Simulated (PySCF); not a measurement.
# 6-fluoroindole: a tour of settings, part 2 of 2

PySCF 2.14.0. Atoms count from 0. The steps go on from the part before.

## 4. Nuclear shieldings: PBE0/6-31G

Job settings and geometry (Å):

```
{"job": {"kind": "nmr", "xc": "PBE0", "basis": "6-31G", "pop": true, "scf": {"level_shift": 0.2}}, "charge": 0, "multiplicity": 1}
F     -3.241215     1.230644     0.305474
C     -2.045862     0.613670     0.148509
C     -2.045555    -0.732864    -0.217911
C     -0.853528    -1.399025    -0.387668
C      0.339979    -0.705268    -0.188476
C      1.716203    -1.059636    -0.273228
C      2.433398     0.053931     0.034143
N      1.586487     1.093531     0.309453
C      0.300479     0.662856     0.182560
C     -0.897961     1.343854     0.357579
H     -2.991946    -1.229393    -0.362750
H     -0.840562    -2.440225    -0.670342
H      2.109430    -2.022217    -0.531085
H      3.496720     0.190968     0.079073
H      1.869531     2.024490     0.563013
H     -0.943197     2.383627     0.640246
```

Method: GIAO PBE0/6-31G NMR shielding, non-relativistic, gas phase.

Log:

```text
final grid: 144496 points
cycle   1  E = -462.3498233081  dE =  2.309e+00  |g| = 5.558e-01  |ddm| = 4.379e+00
cycle   2  E = -462.3764594006  dE = -2.664e-02  |g| = 5.380e-01  |ddm| = 1.370e+00
cycle   3  E = -462.4256548893  dE = -4.920e-02  |g| = 7.982e-02  |ddm| = 4.666e-01
cycle   4  E = -462.4271894697  dE = -1.535e-03  |g| = 3.253e-02  |ddm| = 1.497e-01
cycle   5  E = -462.4274096388  dE = -2.202e-04  |g| = 6.178e-03  |ddm| = 4.288e-02
cycle   6  E = -462.4274190269  dE = -9.388e-06  |g| = 2.923e-03  |ddm| = 9.796e-03
cycle   7  E = -462.4274212432  dE = -2.216e-06  |g| = 7.035e-04  |ddm| = 4.727e-03
cycle   8  E = -462.4274214581  dE = -2.149e-07  |g| = 2.569e-04  |ddm| = 1.378e-03
cycle   9  E = -462.4274215089  dE = -5.081e-08  |g| = 1.140e-04  |ddm| = 5.782e-04
cycle  10  E = -462.4274215243  dE = -1.536e-08  |g| = 6.261e-05  |ddm| = 3.156e-04
cycle  11  E = -462.4274215290  dE = -4.727e-09  |g| = 2.695e-05  |ddm| = 1.686e-04
cycle  12  E = -462.4274215303  dE = -1.254e-09  |g| = 1.288e-05  |ddm| = 9.319e-05
cycle  13  E = -462.4274215306  dE = -2.924e-10  |g| = 6.596e-06  |ddm| = 4.384e-05
level shift removed, Fock matrix diagonalised once more
converged SCF energy = -462.4274215306

GIAO shielding tensors (ppm)
atom      isotropic    diamagn.    paramagn.     s11        s22        s33       span
  0 F      305.256     466.537    -161.281    226.480    320.175    369.114    142.634
  1 C       43.953     253.183    -209.230    -27.124     54.401    104.583    131.707
  2 C       93.368     260.138    -166.770     18.292     79.605    182.207    163.914
  3 C       83.329     261.604    -178.275     -0.556     63.042    187.501    188.057
  4 C       79.894     258.309    -178.416     15.551     43.663    180.467    164.915
  5 C       99.614     259.233    -159.619     32.370     94.146    172.325    139.955
  6 C       82.554     258.953    -176.399      8.881     86.153    152.628    143.746
  7 N      141.591     339.050    -197.459     84.764    149.954    190.055    105.291
  8 C       72.345     258.730    -186.386      5.991     52.664    158.379    152.387
  9 C      105.191     260.997    -155.806     45.029     89.035    181.508    136.479
 10 H       26.086      29.104      -3.018     22.187     27.795     28.276      6.088
 11 H       25.386      29.864      -4.478     20.920     26.935     28.304      7.384
 12 H       26.522      29.135      -2.613     23.012     27.583     28.970      5.958
 13 H       26.163      28.502      -2.340     22.737     26.576     29.175      6.438
 14 H       26.221      33.748      -7.527     19.059     25.719     33.884     14.826
 15 H       26.242      30.741      -4.499     21.582     28.076     29.068      7.486
```

Run time: 13 s. Hardware: 1 thread of Arm Neoverse V2, shared host; peak memory 0.67 GiB.

Key values: δ C1 157.8, C8 129.4, C4 121.8, C6 119.2, H11 7.68, H10 6.98 ppm.

## 5. NMR shieldings: HCTH407/pcSseg-1

Settings changed since step 4:

```diff
@@ -1,2 +1,2 @@
-{"job": {"kind": "nmr", "xc": "PBE0", "basis": "6-31G", "pop": true, "scf": {"level_shift": 0.2}}, "charge": 0, "multiplicity": 1}
+{"job": {"kind": "nmr", "xc": "HCTH407", "basis": "pcSseg-1", "pop": true, "scf": {"guess": "1e", "aux": "sto-3g", "max_cycle": 95}}, "charge": 0, "multiplicity": 1}
 F     -3.241215     1.230644     0.305474
```

With the program's defaults for keys left out, this is: GIAO HCTH407/pcSseg-1 NMR shielding, non-relativistic, gas phase.

Log:

```text
final grid: 144496 points
cycle   1  E = -308.3490704224  dE =  5.645e+01  |g| = 1.544e+01  |ddm| = 3.033e+02
cycle   2  E = -134.8460426201  dE =  1.735e+02  |g| = 2.625e+01  |ddm| = 3.037e+02
cycle   3  E = -415.8893894999  dE = -2.810e+02  |g| = 1.207e+01  |ddm| = 2.144e+01
cycle   4  E = -428.7964574249  dE = -1.291e+01  |g| = 9.328e+00  |ddm| = 6.925e+01
cycle   5  E = -383.7677632647  dE =  4.503e+01  |g| = 1.273e+01  |ddm| = 8.698e+01
cycle   6  E = -469.4460805761  dE = -8.568e+01  |g| = 2.141e+00  |ddm| = 5.719e+01
cycle   7  E = -468.8637465099  dE =  5.823e-01  |g| = 2.737e+00  |ddm| = 5.667e+00
cycle   8  E = -470.6675823672  dE = -1.804e+00  |g| = 4.340e-01  |ddm| = 3.373e+00
cycle   9  E = -470.6711388721  dE = -3.557e-03  |g| = 4.129e-01  |ddm| = 9.200e-01
cycle  10  E = -470.7194242966  dE = -4.829e-02  |g| = 9.880e-02  |ddm| = 5.523e-01
cycle  11  E = -470.7221664230  dE = -2.742e-03  |g| = 3.916e-02  |ddm| = 1.607e-01
cycle  12  E = -470.7225636656  dE = -3.972e-04  |g| = 9.428e-03  |ddm| = 5.459e-02
cycle  13  E = -470.7225781666  dE = -1.450e-05  |g| = 6.088e-03  |ddm| = 1.809e-02
cycle  14  E = -470.7225882789  dE = -1.011e-05  |g| = 1.206e-03  |ddm| = 7.432e-03
cycle  15  E = -470.7225886031  dE = -3.242e-07  |g| = 3.746e-04  |ddm| = 1.803e-03
cycle  16  E = -470.7225886329  dE = -2.979e-08  |g| = 1.245e-04  |ddm| = 4.938e-04
cycle  17  E = -470.7225886352  dE = -2.320e-09  |g| = 8.215e-05  |ddm| = 2.139e-04
cycle  18  E = -470.7225886367  dE = -1.459e-09  |g| = 1.752e-05  |ddm| = 9.225e-05
cycle  19  E = -470.7225886368  dE = -7.492e-11  |g| = 6.135e-06  |ddm| = 2.385e-05
converged SCF energy = -470.7225886368

GIAO shielding tensors (ppm)
atom      isotropic    diamagn.    paramagn.     s11        s22        s33       span
  0 F      302.493     475.708    -173.215    242.463    326.824    338.190     95.727
  1 C       92.067     256.298    -164.231     63.617     83.903    128.680     65.063
  2 C      122.734     254.832    -132.098     73.704    120.224    174.273    100.569
  3 C      120.020     249.319    -129.299     64.318    120.367    175.375    111.057
  4 C      123.497     253.344    -129.847     77.934     97.562    194.994    117.060
  5 C      130.953     242.873    -111.920     89.738    130.781    172.341     82.604
  6 C      117.330     247.251    -129.921     75.774    119.399    156.816     81.042
  7 N      154.645     331.231    -176.586    115.302    167.522    181.111     65.809
  8 C      116.276     250.767    -134.491     75.340     99.621    173.867     98.527
  9 C      125.825     250.278    -124.453     83.827    122.680    170.968     87.141
 10 H       30.725      35.458      -4.733     25.464     32.521     34.190      8.726
 11 H       29.973      39.946      -9.973     23.941     32.186     33.791      9.850
 12 H       30.627      39.758      -9.131     25.593     31.215     35.073      9.479
 13 H       29.781      34.401      -4.621     25.024     29.791     34.527      9.503
 14 H       30.135      39.790      -9.656     22.023     31.294     37.088     15.065
 15 H       30.499      36.989      -6.491     24.382     33.341     33.773      9.391
```

Run time: 26 s. Hardware: 1 thread of Arm Neoverse V2, shared host; peak memory 0.67 GiB.

The run ended normally, but its values are not to be used for the molecule: the fitting basis sto-3g is not made for Coulomb and exchange fitting here. Its shieldings differ from those of step 3 (wB97X-D/pcSseg-1) by up to 76 ppm (C1).

## 6. Nuclear shieldings: wB97X/3-21G

Settings changed since step 5:

```diff
@@ -1,2 +1,2 @@
-{"job": {"kind": "nmr", "xc": "HCTH407", "basis": "pcSseg-1", "pop": true, "scf": {"guess": "1e", "aux": "sto-3g", "max_cycle": 95}}, "charge": 0, "multiplicity": 1}
+{"job": {"kind": "nmr", "xc": "wB97X", "basis": "3-21G", "pop": false}, "charge": 0, "multiplicity": 1}
 F     -3.241215     1.230644     0.305474
```

Level: GIAO wB97X/3-21G NMR shielding, non-relativistic, gas phase.

Log:

```text
coarse grid: 14560 points
cycle   1  E = -460.2755924342  dE =  2.683e+00  |g| = 5.421e-01  |ddm| = 4.791e+00
cycle   2  E = -460.3058840558  dE = -3.029e-02  |g| = 5.101e-01  |ddm| = 1.326e+00
cycle   3  E = -460.3492130842  dE = -4.333e-02  |g| = 4.848e-02  |ddm| = 6.274e-01
cycle   4  E = -460.3498195026  dE = -6.064e-04  |g| = 2.297e-02  |ddm| = 9.873e-02
cycle   5  E = -460.3499487360  dE = -1.292e-04  |g| = 3.764e-03  |ddm| = 3.096e-02
cycle   6  E = -460.3499553114  dE = -6.575e-06  |g| = 1.742e-03  |ddm| = 9.211e-03
final grid: 144496 points
cycle   7  E = -460.3993861597  dE = -8.285e-05  |g| = 1.021e-02  |ddm| = 4.883e-02
cycle   8  E = -460.3993900257  dE = -3.866e-06  |g| = 1.017e-02  |ddm| = 1.967e-02
cycle   9  E = -460.3994053913  dE = -1.537e-05  |g| = 5.961e-04  |ddm| = 1.153e-02
cycle  10  E = -460.3994055050  dE = -1.137e-07  |g| = 2.923e-04  |ddm| = 1.303e-03
cycle  11  E = -460.3994055397  dE = -3.475e-08  |g| = 1.070e-04  |ddm| = 6.113e-04
cycle  12  E = -460.3994055459  dE = -6.156e-09  |g| = 3.898e-05  |ddm| = 1.932e-04
cycle  13  E = -460.3994055486  dE = -2.734e-09  |g| = 1.934e-05  |ddm| = 1.724e-04
cycle  14  E = -460.3994055489  dE = -3.064e-10  |g| = 5.301e-06  |ddm| = 5.088e-05
converged SCF energy = -460.3994055489

GIAO shielding tensors (ppm)
atom      isotropic    diamagn.    paramagn.     s11        s22        s33       span
  0 F      331.873     463.429    -131.556    256.634    327.823    411.163    154.528
  1 C       62.486     247.390    -184.903     -5.848     72.648    120.658    126.506
  2 C      109.272     254.014    -144.742     36.177     99.801    191.838    155.661
  3 C       98.489     251.569    -153.080     16.832     80.826    197.809    180.978
  4 C       98.995     249.313    -150.318     41.219     66.216    189.549    148.330
  5 C      116.347     253.503    -137.156     51.329    113.797    183.916    132.587
  6 C       98.749     255.149    -156.401     28.836    103.104    164.306    135.471
  7 N      163.194     333.255    -170.061    110.295    170.491    208.797     98.501
  8 C       89.935     248.864    -158.929     28.925     70.299    170.583    141.658
  9 C      120.096     251.943    -131.847     60.474    109.198    190.615    130.142
 10 H       26.589      30.384      -3.795     22.781     27.884     29.103      6.321
 11 H       25.710      30.095      -4.385     21.285     27.728     28.119      6.834
 12 H       26.921      30.114      -3.193     23.161     27.268     30.333      7.172
 13 H       26.431      29.687      -3.256     23.125     26.083     30.085      6.960
 14 H       26.997      34.028      -7.031     19.764     25.442     35.787     16.023
 15 H       26.861      31.070      -4.209     22.151     28.982     29.449      7.298
```

Run time: 11 s. Hardware: 1 thread of Arm Neoverse V2, shared host; peak memory 0.67 GiB.

This run: δ C1 149.5, C8 122.1, C3 113.5, C6 113.3, H11 7.69, H13 6.97 ppm.

## 7. Side by side: NMR shifts

Shifts (ppm) of some atoms, chosen among heavy atoms and hydrogens apart, with basis size and wall time:

```tsv
run	C1	C8	C4	H14	H15	F0	N7	functions	time
wB97X-D/pcSseg-1	171.2	141.2	130.2	7.54	7.26	-123.5	145.9	200	40 s
PBE0/6-31G	157.8	129.4	121.8	6.85	6.83	-134.7	121.7	102	13 s
wB97X/3-21G	149.5	122.1	113.0	6.40	6.54	-112.7	107.7	102	11 s
```

## 8. What came out

What follows sums up all 2 parts.

| quantity | value |
| --- | --- |
| lowest singlet (PBE0/def2-SVPD) | 4.83 eV (257 nm), f = 0.088 |
| lowest triplet | 3.46 eV |
| potential on the surface of density 0.002 e/bohr³, 1st and 99th percentile | -0.95 V and 2.43 V |
| 13C shifts against TMS (wB97X-D/pcSseg-1) | 171.2, 141.2, 130.2, 129.4, 128.8, 115.4, 108.9, 102.6 ppm |
| 1H shifts against TMS (wB97X-D/pcSseg-1) | 7.99, 7.54, 7.27, 7.26, 7.18, 6.79 ppm |
| 19F shifts against CFCl3 (wB97X-D/pcSseg-1) | -123.5 ppm |
| 15N shifts against NH3 (wB97X-D/pcSseg-1) | 145.9 ppm |
| range of the shift of N7 | 107.7 to 145.9 ppm |
| property runs in this session | 5, of which 0 failed and 1 gave unsound results |

Single values in the summary come from the first sound run of each kind (PBE0/def2-SVPD; wB97X-D/pcSseg-1), which need not be the best level. The lowest singlet, at 4.83 eV, is HOMO→LUMO 0.86 and is bright. The lowest triplet lies 1.37 eV below the lowest singlet (triplets in Tamm-Dancoff, singlets in full TDDFT). By nearest atom (PBE0/def2-SVPD), the HOMO sits on C5, C6 about 17 % each; C1 14 % and the LUMO on C3 21 %; C9 16 %. At wB97X-D/pcSseg-1: Shielding is most anisotropic at C3 (span 214 ppm, paramagnetic term -192 ppm). NICS(1)zz of -29 ppm above the planar ring from C1 marks a diatropic (aromatic) ring current. NICS(1)zz of -29 ppm above the planar ring from C4 marks a diatropic (aromatic) ring current. Across the 3 runs the shift of N7 moves most, between 107.7 (wB97X/3-21G) and 145.9 ppm (wB97X-D/pcSseg-1).
